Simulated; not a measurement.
# TiW3Se: one candidate of a structure search, part 2 of 4

Where does this trial cell of TiW3Se go when cell and atoms are let free?

DFT PBE, scalar-relativistic, plane waves, PAW. The steps go on from the part before.

## 3. Coarse relaxation

Input file input.yaml:

```yaml
crystal:
  lattice:
    - [2.90485507, -3.21807417, 0.0]
    - [2.90485507, 3.21807417, 0.0]
    - [0.0, 0.0, 4.0920569]
  atoms:
    - { symbol: Ti, position: [0.0, 0.0, 0.0], spin: 1.0 }
    - { symbol: W, position: [0.0, 0.0, 0.5] }
    - { symbol: W, position: [0.0, 0.5, 0.0] }
    - { symbol: W, position: [0.5, 0.0, 0.0] }
    - { symbol: Se, position: [0.5, 0.5, 0.5] }
basis:
  ecutwfc: 420
kpoints:
  mp_grid: { grid: [4, 4, 4] }
hamiltonian:
  xc: pbe
scf:
  occupations: { method: gaussian, width: 0.1 }
  lower_state_search: "off"
output:
  forces: true
  stress: true
  eigenvalues: true
  populations: true
magnetization:
  spin_polarized: true
relax:
  adjacent_minimum: "off"
  f_tol: 0.04
  max_steps: 70
  cell: { stress_tol: 0.4 }
```

Started as:

```console
dft run input.yaml --threads 1 --pin off --max-ram 2560MiB --backend cpu --events-out ev --progress --plain --runs-dir out
```

Standard output:

```text
Warning: RAYON_NUM_THREADS=1 ignored (pool sized by the plan → 1); use --threads N
Engine: dft, x86_64-unknown-linux-gnu
Pseudopotentials: kind: paw
Pseudopotential: Ti, paw, valence charge 12, recommended cutoff 420 eV (normal), Ti.paw
Pseudopotential: W, paw, valence charge 14, recommended cutoff 420 eV (normal), W.paw
Pseudopotential: Se, paw, valence charge 16, recommended cutoff 420 eV (normal), Se.paw
Functional definition: PBE
  parameter kappa = 0.804
  parameter beta = 0.06672455060314922
  exchange = pbe_x(kappa = kappa, mu = beta*pi^2/3)
  correlation = pbe_c(beta = beta)
Crystal: 5 atoms, lattice volume = 76.505 Å³
Basis set: ecut = 420 eV, 1487 PW (Γ), exchange–correlation on 60×60×60 points (8 copies of the dense FFT grid, shifted against one another)
Bands: 43, of which v1, the nominal top of the filled ones, is band 35 counted from 1 (34 counted from 0)
Symmetry: 8 space group operations
Space group: Cmmm (ITA 65), of the structure as read, at distance tolerance 4.2e-5 Å
Magnetic group: BNS 65.481 (UNI 579), of the structure as read, at distance tolerance 4.2e-5 Å
k-points: 21 of 64
Non-local potential: Ti, projectors of the file, l = 0: 3, l = 1: 2, l = 2: 3, l = 3: 1
Non-local potential: W, projectors of the file, l = 0: 3, l = 1: 2, l = 2: 2, l = 3: 1
Non-local potential: Se, projectors of the file, l = 0: 2, l = 1: 2, l = 2: 3, l = 3: 1
PAW form: soft (Blöchl's): semilocal exchange-correlation on the pseudo side does not see the compensation charge
PAW one-centre angular grid: Ti, 590 points (default); XC on 64 Gauss nodes
PAW one-centre angular grid: W, 590 points (default); XC on 64 Gauss nodes
PAW one-centre angular grid: Se, 590 points (default); XC on 64 Gauss nodes
Initial density: superposition of atomic densities (chi_scale 0.1, normalization cell, long waves kept (reshape's long-wave potential 0.00 eV rms))
Starting moments: Σ|m| = 1 μB on 1 of 5 sites
Initial wavefunctions: pseudopotential atomic-orbital guess
Functional: x = pbe(κ = 0.804, μ = 0.2195149727645171), c = pbe(β = 0.06672455060314922)
SCF iter   1: F=—  HF=-39128.904752 eV  |F-HF|=—  |Δ(HF+E_count)|=         —  Δρ=1.70e-1 (↑1.32e-1 ↓1.70e-1)  dr2=1.45e2  dr2_m=3.04e-1  M=0.469 μB ∫|m|=0.470 μB  β_m=0.30  ethr=3.10e-3  ⟨swp⟩=5.3  Hψ=6375  notcnv=0
preconditioner: auto → Kerker (q_TF=auto, 2.688 Å⁻¹)  [metal: Δε(μ)=0.020 eV  Ē_g=6.485 eV  σ=0.100 eV  W_gap=0.11  n_scr=26 (ndim 8)  ℏωp=22.5 eV  f_vac=0.000  D(μ)=4.60/eV (n_scr^D=44)]
spin=Collinear: Kerker preconditioning applied to the charge; magnetization (m = ρ↑ − ρ↓) channel mixes plain (no charge-response kernel on spin).
SCF iter   2: F=—  HF=-39113.751985 eV  |F-HF|=—  |Δ(HF+E_count)|=    1.52e1  Δρ=4.62e-2 (↑4.54e-2 ↓4.62e-2)  dr2=1.52e1  dr2_m=2.67e-1  M=0.133 μB ∫|m|=0.211 μB  β_m=0.30  ethr=3.10e-3  ⟨swp⟩=3.5  Hψ=4390  notcnv=0  defer=69
SCF iter   3: F=—  HF=-39111.643608 eV  |F-HF|=—  |Δ(HF+E_count)|=    2.11e0  Δρ=3.36e-2 (↑3.36e-2 ↓3.13e-2)  dr2=6.92e0  dr2_m=1.57e-1  M=0.094 μB ∫|m|=0.163 μB  β_m=0.30  ethr=3.10e-3  ⟨swp⟩=2.7  Hψ=2939  notcnv=0  defer=66
SCF iter   4: F=—  HF=-39109.806194 eV  |F-HF|=—  |Δ(HF+E_count)|=    1.84e0  Δρ=1.71e-2 (↑1.71e-2 ↓1.18e-2)  dr2=2.06e-1  dr2_m=9.15e-2  M=0.088 μB ∫|m|=0.121 μB  β_m=0.30  ethr=3.10e-3  ⟨swp⟩=3.5  Hψ=3820  notcnv=0  defer=66
SCF iter   5: F=—  HF=-39109.785330 eV  |F-HF|=—  |Δ(HF+E_count)|=   2.09e-2  Δρ=1.19e-2 (↑1.19e-2 ↓8.61e-3)  dr2=6.07e-2  dr2_m=5.22e-2  M=0.073 μB ∫|m|=0.099 μB  β_m=0.30  ethr=2.95e-4  ⟨swp⟩=2.5  Hψ=3175  notcnv=0  defer=57
SCF iter   6: F=—  HF=-39109.782743 eV  |F-HF|=—  |Δ(HF+E_count)|=   2.59e-3  Δρ=7.29e-3 (↑7.29e-3 ↓6.66e-3)  dr2=1.41e-2  dr2_m=2.94e-2  M=0.060 μB ∫|m|=0.082 μB  β_m=0.30  ethr=8.67e-5  ⟨swp⟩=2.0  Hψ=3190  notcnv=0  defer=57
SCF iter   7: F=—  HF=-39109.783917 eV  |F-HF|=—  |Δ(HF+E_count)|=   1.17e-3  Δρ=5.22e-3 (↑4.66e-3 ↓5.22e-3)  dr2=1.50e-3  dr2_m=1.67e-2  M=0.049 μB ∫|m|=0.067 μB  β_m=0.30  ethr=2.01e-5  ⟨swp⟩=2.3  Hψ=2633  notcnv=0  defer=57
Mixer restart at iter 7: flushing history
spin-set hold released at iteration 7 (site moments contracting): the magnetisation degrees of freedom join the quasi-Newton model from the next iteration; the mixer history was flushed
SCF iter   8: F=—  HF=-39109.786496 eV  |F-HF|=—  |Δ(HF+E_count)|=   2.58e-3  Δρ=3.96e-3 (↑3.51e-3 ↓3.96e-3)  dr2=8.62e-4  dr2_m=9.55e-3  M=0.040 μB ∫|m|=0.055 μB  β_m=0.65  ethr=2.15e-6  ⟨swp⟩=2.0  Hψ=2110  notcnv=0  defer=57
SCF iter   9: F=—  HF=-39109.789911 eV  |F-HF|=—  |Δ(HF+E_count)|=   3.42e-3  Δρ=1.98e-4 (↑1.98e-4 ↓1.57e-4)  dr2=5.94e-5  dr2_m=1.29e-5  M=0.011 μB ∫|m|=0.015 μB  β_m=0.68  ethr=1.23e-6  ⟨swp⟩=2.5  Hψ=3168  notcnv=0  defer=57
SCF iter  10: F=—  HF=-39109.789602 eV  |F-HF|=—  |Δ(HF+E_count)|=   3.10e-4  Δρ=8.76e-5 (↑8.76e-5 ↓8.19e-5)  dr2=9.95e-6  dr2_m=3.50e-6  M=0.009 μB ∫|m|=0.012 μB  β_m=0.74  ethr=8.49e-8  ⟨swp⟩=2.0  Hψ=3095  notcnv=0  defer=61
SCF iter  11: F=—  HF=-39109.789606 eV  |F-HF|=—  |Δ(HF+E_count)|=   4.59e-6  Δρ=4.95e-5 (↑4.03e-5 ↓4.95e-5)  dr2=2.52e-6  dr2_m=9.48e-7  M=0.006 μB ∫|m|=0.008 μB  β_m=0.87  ethr=1.42e-8  ⟨swp⟩=2.0  Hψ=3047  notcnv=0  defer=61
SCF iter  12: F=—  HF=-39109.789608 eV  |F-HF|=—  |Δ(HF+E_count)|=   1.92e-6  Δρ=2.82e-5 (↑2.82e-5 ↓2.28e-5)  dr2=1.00e-6  dr2_m=3.09e-7  M=0.004 μB ∫|m|=0.005 μB  β_m=0.91  ethr=3.61e-9  ⟨swp⟩=2.4  Hψ=3246  notcnv=0  defer=61
SCF iter  13: F=—  HF=-39109.789608 eV  |F-HF|=—  |Δ(HF+E_count)|=   3.43e-7  Δρ=1.64e-5 (↑1.64e-5 ↓1.48e-5)  dr2=5.57e-8  dr2_m=1.63e-7  M=0.003 μB ∫|m|=0.003 μB  β_m=0.96  ethr=1.43e-10  ⟨swp⟩=10.0  Hψ=8855  notcnv=0
iter 14 did not close the SCF: its close was put off for a magnetic moment that had not settled (scf_convergence_deferred on its scf_iter line)
SCF iter  14: F=-39109.789609 eV  HF=-39109.789609 eV  |F-HF|=5.30e-9  |Δ(HF+E_count)|=   3.77e-7  Δρ=8.40e-6 (↑7.43e-6 ↓8.40e-6)  dr2=4.58e-8  dr2_m=3.80e-8  M=0.001 μB ∫|m|=0.002 μB  β_m=0.98  ethr=7.95e-11  ⟨swp⟩=5.2  Hψ=6150  notcnv=0
iter 15 did not close the SCF: its close was put off for a magnetic moment that had not settled (scf_convergence_deferred on its scf_iter line)
SCF iter  15: F=-39109.789609 eV  HF=-39109.789609 eV  |F-HF|=6.57e-8  |Δ(HF+E_count)|=   1.05e-7  Δρ=4.97e-6 (↑4.97e-6 ↓4.40e-6)  dr2=7.34e-8  dr2_m=5.16e-9  M=0.001 μB ∫|m|=0.001 μB  β_m=0.89  ethr=6.54e-11  ⟨swp⟩=2.4  Hψ=6148  notcnv=0
iter 16 did not close the SCF: its close was put off for a magnetic moment that had not settled (scf_convergence_deferred on its scf_iter line)
SCF iter  16: F=-39109.789609 eV  HF=-39109.789609 eV  |F-HF|=2.92e-9  |Δ(HF+E_count)|=   1.32e-9  Δρ=1.37e-6 (↑1.37e-6 ↓1.30e-6)  dr2=4.44e-9  dr2_m=7.28e-10  M=0.000 μB ∫|m|=0.000 μB  β_m=0.95  ethr=6.54e-11  ⟨swp⟩=2.1  Hψ=6023  notcnv=0
SCF iter  17: F=-39109.789609 eV  HF=-39109.789609 eV  |F-HF|=3.64e-11  |Δ(HF+E_count)|=   1.53e-9  Δρ=3.57e-7 (↑2.34e-7 ↓3.57e-7)  dr2=1.11e-10  dr2_m=4.12e-11  M=0.000 μB ∫|m|=0.000 μB  ethr=6.35e-12  ⟨swp⟩=1.9  Hψ=4860  notcnv=0
WARN: the starting moments were not kept: the SCF closed with an absolute magnetisation of 3.9e-5 μB, where they sum to 1 μB in size (1 site). That is at most 0.1 of that sum. Measured as dr2_m measures the in/out step, that magnetisation stands 9.6e-11 eV from none, at or under the dr2_threshold of 1.0e-7 eV: it is no larger than a step whose dr2_m would equal this threshold. The system may hold no moment; this SCF shows only that its start led to no more than that. To try another start: raise the starting moments (crystal.atoms[].spin, magnetization.per_species, magnetization.initial_magnetization, or on a non-collinear deck that types none of these the spinor_matrix: blocks that start its atoms; where the total moment is fixed, keep their sum and leave initial_magnetization as it is; typed ones take the place of any that the run laid by itself, positive ones on a crystal's lanthanoids without a Hubbard term where scf.initial_density.shell_occupations: [] is typed) or, if the notice of its spin-set hold's release reads "site moments contracting" or "site moments show no strong build", lengthen the hold (scf.mixing.spin_hold: { on: { confirm: 4 } }). Each may lead to a state that holds a moment. A second SCF, from the converged charge density, with the starting moments and any scf.initial_density.shell_occupations laid on it anew, would have followed, and was not run: the deck does not ask for one (magnetization.retry_lost_moments is false, the default). To let it run, set magnetization.retry_lost_moments: true and run the deck again, where that key's refused combinations let it; where memory then withholds it, that run's warning says so.
SCF 1 converged in 17 iterations: F = -39109.789609 eV  dr2 = 1.11e-10
relax step   1: F+E_penalty+E_count = -39109.78960886 eV  Δ(F+E_penalty+E_count) = +0.000e0 eV  max|allowed force component| = 4.280e-29 eV/Å  Δτ_max = 0.0000 Å  P = +55.669 GPa  Ω = 76.505 Å³  (17 SCF iters, dr2 threshold 1.00e-7 eV, accepted)
[... from here on, the SCF cycles and remarks between the steps are left out ...]
relax step   2: F+E_penalty+E_count = -39112.06222973 eV  Δ(F+E_penalty+E_count) = -2.273e0 eV  max|allowed force component| = 2.527e-29 eV/Å  Δτ_max = 0.0000 Å  P = +24.945 GPa  Ω = 85.473 Å³  energy of the carried Pulay correction = -4.714e-3 eV  (10 SCF iters, dr2 threshold 5.00e-7 eV, accepted)
relax step   3: F+E_penalty+E_count = -39112.96247277 eV  Δ(F+E_penalty+E_count) = -9.002e-1 eV  max|allowed force component| = 5.044e-30 eV/Å  Δτ_max = 0.0000 Å  P = +8.097 GPa  Ω = 93.293 Å³  energy of the carried Pulay correction = -8.451e-3 eV  (11 SCF iters, dr2 threshold 5.00e-7 eV, accepted)
relax step   4: F+E_penalty+E_count = -39113.30455898 eV  Δ(F+E_penalty+E_count) = -3.421e-1 eV  max|allowed force component| = 1.769e-29 eV/Å  Δτ_max = 0.0000 Å  P = +1.874 GPa  Ω = 97.299 Å³  energy of the carried Pulay correction = -1.030e-2 eV  (9 SCF iters, dr2 threshold 5.00e-7 eV, accepted)
relax step   5: F+E_penalty+E_count = -39113.63879516 eV  Δ(F+E_penalty+E_count) = -3.342e-1 eV  max|allowed force component| = 2.240e-29 eV/Å  Δτ_max = 0.0000 Å  P = -0.108 GPa  Ω = 98.605 Å³  energy of the carried Pulay correction = -1.095e-2 eV  (10 SCF iters, dr2 threshold 5.00e-7 eV, accepted)
relax step   6: F+E_penalty+E_count = -39114.01696006 eV  Δ(F+E_penalty+E_count) = -3.782e-1 eV  max|allowed force component| = 7.573e-30 eV/Å  Δτ_max = 0.0000 Å  P = -0.705 GPa  Ω = 98.794 Å³  energy of the carried Pulay correction = -1.112e-2 eV  (10 SCF iters, dr2 threshold 5.00e-7 eV, accepted)
relax step   7: F+E_penalty+E_count = -39114.20363497 eV  Δ(F+E_penalty+E_count) = -1.867e-1 eV  max|allowed force component| = 5.049e-30 eV/Å  Δτ_max = 0.0000 Å  P = +1.836 GPa  Ω = 97.571 Å³  energy of the carried Pulay correction = -1.067e-2 eV  (9 SCF iters, dr2 threshold 5.00e-7 eV, accepted)
relax step   8: F+E_penalty+E_count = -39114.21548201 eV  Δ(F+E_penalty+E_count) = -1.185e-2 eV  max|allowed force component| = 2.034e-29 eV/Å  Δτ_max = 0.0000 Å  P = -1.437 GPa  Ω = 99.154 Å³  energy of the carried Pulay correction = -1.127e-2 eV  (9 SCF iters, dr2 threshold 5.00e-7 eV, accepted)
relax step   9: F+E_penalty+E_count = -39114.22055535 eV  Δ(F+E_penalty+E_count) = -5.073e-3 eV  max|allowed force component| = 6.390e-30 eV/Å  Δτ_max = 0.0000 Å  P = -0.020 GPa  Ω = 98.267 Å³  energy of the carried Pulay correction = -1.089e-2 eV  (8 SCF iters, dr2 threshold 5.00e-7 eV, accepted)
relax step  10: F+E_penalty+E_count = -39114.50126778 eV  Δ(F+E_penalty+E_count) = -2.807e-1 eV  max|allowed force component| = 3.747e-30 eV/Å  Δτ_max = 0.0000 Å  P = +3.788 GPa  Ω = 98.267 Å³  stress off target by 9.10e0 GPa  SCF on the basis re-selected at this cell (its energy is not comparable with the rows above)  (9 SCF iters)
relax step  11: F+E_penalty+E_count = -39114.63466750 eV  Δ(F+E_penalty+E_count) = -1.334e-1 eV  max|allowed force component| = 2.090e-29 eV/Å  Δτ_max = 0.0000 Å  P = +2.225 GPa  Ω = 100.438 Å³  energy of the carried Pulay correction = -4.975e-4 eV  (10 SCF iters, dr2 threshold 5.00e-7 eV, accepted)
relax step  12: F+E_penalty+E_count = -39114.68651407 eV  Δ(F+E_penalty+E_count) = -5.185e-2 eV  max|allowed force component| = 7.573e-30 eV/Å  Δτ_max = 0.0000 Å  P = +0.499 GPa  Ω = 103.249 Å³  energy of the carried Pulay correction = -1.215e-3 eV  (11 SCF iters, dr2 threshold 5.00e-7 eV, accepted)
relax step  13: F+E_penalty+E_count = -39114.68720233 eV  Δ(F+E_penalty+E_count) = -6.883e-4 eV  max|allowed force component| = 5.364e-30 eV/Å  Δτ_max = 0.0000 Å  P = -0.327 GPa  Ω = 103.702 Å³  energy of the carried Pulay correction = -1.351e-3 eV  (7 SCF iters, dr2 threshold 5.00e-7 eV, accepted)
relax step  14: F+E_penalty+E_count = -39114.68773557 eV  Δ(F+E_penalty+E_count) = -5.332e-4 eV  max|allowed force component| = 3.219e-29 eV/Å  Δτ_max = 0.0000 Å  P = +0.005 GPa  Ω = 103.540 Å³  energy of the carried Pulay correction = -1.301e-3 eV  (6 SCF iters, dr2 threshold 5.00e-7 eV, accepted)
relax step  15: F+E_penalty+E_count = -39114.68900283 eV  Δ(F+E_penalty+E_count) = -1.267e-3 eV  max|allowed force component| = 3.092e-29 eV/Å  Δτ_max = 0.0000 Å  P = -0.003 GPa  Ω = 103.540 Å³  stress off target by 3.17e-2 GPa  SCF on the basis re-selected at this cell (its energy is not comparable with the rows above)  (5 SCF iters)
basis re-selected at this cell: Δ(F+E_penalty+E_count) = -1.267e-3 eV, ΔP = -0.008 GPa vs the last step (what re-selecting the basis moved, of the pressure what is left beyond the Pulay correction that the steps carried, after the strain that the cell walked since its last selection, with what the two solves' SCF thresholds leave and, on support functions, any second-order correction that the steps lacked; it is no measure of the basis error at this ecutwfc). This SCF's stress stands 3.17e-2 GPa from its target on what of the cell is left free (relax.cell.stress_tol is 4.00e-1 GPa) and its largest allowed force component is 3.09e-29 eV/Å (relax.f_tol is 4.00e-2 eV/Å): within both
SCF converged after 5 iterations
Magnetization: -0.0000 μB (35.0000 up, 35.0000 down)
Absolute magnetization: 0.0000 μB (∫|ρ↑−ρ↓|, with the PAW one-centre terms)
Spin contamination: 0.0000 ħ² per cell (⟨S²⟩ above its minimum at these occupations)
Per-site moments (μB) at R_I (Å): [(1.628809804098313e-6, 0.9690799906653255), (-3.0039235664349606e-6, 0.9690799906653255), (-3.8394319488911924e-7, 1.0323003833745759), (-3.8394319520390193e-7, 1.0323003833745759), (1.152184034391408e-7, 1.0323003833745759)]
Free energy (F): -39114.689003 eV
Harris-Foulkes:  -39114.689003 eV  (|F-HF|=3.67e-9)
Internal energy: -39114.668927 eV  (E = F + TS)
E sigma→0 (E₀):  -39114.678965 eV
Entropy (-TS):   -0.020076 eV (-4.015 meV/atom)
Fermi energy:    14.112401 eV
--- Per-component energies (eV) ---
  E_band       = -1037.905313
  E_kinetic    = 1739.677227
  E_local      = -6212.647848  (includes V_loc(G=0)·N_el)
  E_nonlocal   = -571.904444
  E_hartree    = 2635.331592
  E_xc         = -995.515007
  E_vxc        = -927.655443  (∫ρ·V_xc dr)
  E_paw        = -28652.494926  (= ΣΔE_a)
  E_vpaw       = -336.036551  (= ΣTr[D̂ρ^β])
  E_aug_tail   = -0.000668  (compensation charges beyond the density's cutoff)
  E_ewald      = -7057.114855
  E_smearing   = -0.020076  (= −TS)
  E_closure    = -0.000000  (closes the sum)
  Σ components = -39114.689003   (vs F -39114.689003, Δ=0.00e0)
--- Forces (eV/Å), atoms counted from 1 ---
  atom   1  Ti    -0.00000000     0.00000000     0.00000000
  atom   2  W     -0.00000000     0.00000000     0.00000000
  atom   3  W      0.00000000     0.00000000     0.00000000
  atom   4  W      0.00000000    -0.00000000     0.00000000
  atom   5  Se     0.00000000     0.00000000     0.00000000
  max |Σ_I F_I| component: 3.47e-29 eV/Å
--- Stress (GPa, compression-positive) ---
       -0.031667      -0.000000       0.000000
       -0.000000      -0.007399       0.000000
        0.000000       0.000000       0.029002
  P = ⅓ Tr σ = -0.0034 GPa (-0.034 kbar)
--- Band table (eV; the first three rows and the last of 42) ---
  k-point 0 ↑: bands = ["-60.0148", "-59.6566", "-59.4838", "-41.9212", "-35.0999", "-35.0975", "-35.0339", "-35.0238", "-35.0212", "-24.7975", "-24.5299", "-24.4672", "-24.2115", "-24.0566", "-23.9954", "-23.8398", "-23.7475", "-22.8610", "-18.2198", "-18.1411", "-18.1393", "-0.2466", "8.0314", "9.8751", "10.2297", "10.3467", "10.7014", "10.7054", "10.8247", "10.9475", "11.3597", "11.5387", "11.7333", "12.2366", "13.0512", "15.1457", "15.9711", "16.0551", "16.4555", "16.6201", "16.9503", "17.5308", "17.6477"]
[... 3 lines left out ...]
--- Relaxed structure (13 steps of the walk, 13 accepted, 2 SCFs on fresh bases) ---
  F+E_penalty+E_count = -39114.68900283 eV   max|allowed force component| = 3.092e-29 eV/Å   (the final SCF, on the basis selected at the relaxed cell)
  cell:  # Å, volume = 103.5402 Å³
    - [2.5025463839383657, -4.40282418371909, 1.6339623258841615e-32]
    - [2.5025463839383657, 4.40282418371909, 1.6376122106320072e-32]
    - [2.304326521187732e-32, 2.320570514791271e-35, 4.6985696517106685]
  atoms:
    - { symbol: Ti, position: [-3.3204672763600415e-34, 2.925157736379695e-34, 8.236092143148846e-83] }
    - { symbol: W, position: [-5.173572985506211e-34, 2.8768216446294896e-34, 0.5] }
    - { symbol: W, position: [-5.551115123125783e-17, 0.5, 0.0] }
    - { symbol: W, position: [0.5, -5.551115123125783e-17, -3.4211388289180104e-49] }
    - { symbol: Se, position: [0.5, 0.5, 0.5] }
--- Löwdin populations: 5 sites ---
  site symbol       q [e]    m [muB]
     0     Ti     11.8146     0.0000
     1      W     13.9129    -0.0000
     2      W     13.9470    -0.0000
     3      W     13.9470    -0.0000
     4     Se     15.9880     0.0000
  spilling = 0.005578 (of n_electrons = 70.000000)
```

Wall time 1.7 min (1 thread of Intel Xeon 6975P-C (Granite Rapids), shared host); peak memory 0.55 GiB.

Step by step:

```
step  energy from step 1 (eV/cell)  largest force component (eV/Å)  pressure (GPa)  volume (Å³)
   1                        0.0000                          0.0000           55.67        76.51
   2                       -2.2726                          0.0000           24.94        85.47
   3                       -3.1729                          0.0000            8.10        93.29
   4                       -3.5149                          0.0000            1.87        97.30
   5                       -3.8492                          0.0000           -0.11        98.61
   6                       -4.2274                          0.0000           -0.70        98.79
   7                       -4.4140                          0.0000            1.84        97.57
   8                       -4.4259                          0.0000           -1.44        99.15
   9                       -4.4309                          0.0000           -0.02        98.27
  10                       -4.7117                          0.0000            3.79        98.27
  11                       -4.8451                          0.0000            2.22       100.44
  12                       -4.8969                          0.0000            0.50       103.25
  13                       -4.8976                          0.0000           -0.33       103.70
  14                       -4.8981                          0.0000            0.00       103.54
  15                       -4.8994                          0.0000            0.00       103.54
```

Step 1 is the start. Steps 10, 15 each repeat the geometry before them on a plane-wave basis chosen anew, so the energy can jump there without any move.

Lengths and angles in the start's conventional setting:

|  | before | after | change |
| --- | --- | --- | --- |
| a (Å) | 5.810 | 5.005 | -13.8 % |
| b (Å) | 6.436 | 8.806 | +36.8 % |
| c (Å) | 4.092 | 4.699 | +14.8 % |
| volume (Å³/atom) | 15.30 | 20.71 | +35.3 % |
| shortest distance (Å) | 2.046 | 2.349 | +14.8 % |
| space group (0.01 Å) | Cmmm | Cmmm | same |

Forces and stress were held to the start's 8 operations: a distortion of lower symmetry was not tested.

Per atom:

| atom | Löwdin electrons |
| --- | --- |
| Ti1 | 11.81 |
| W2 | 13.91 |
| W3 | 13.95 |
| W4 | 13.95 |
| Se5 | 15.99 |

The Löwdin counts miss 0.39 of the 70 electrons, which the atomic orbitals do not span, so they are no charges.

[end of part 2 of 4]
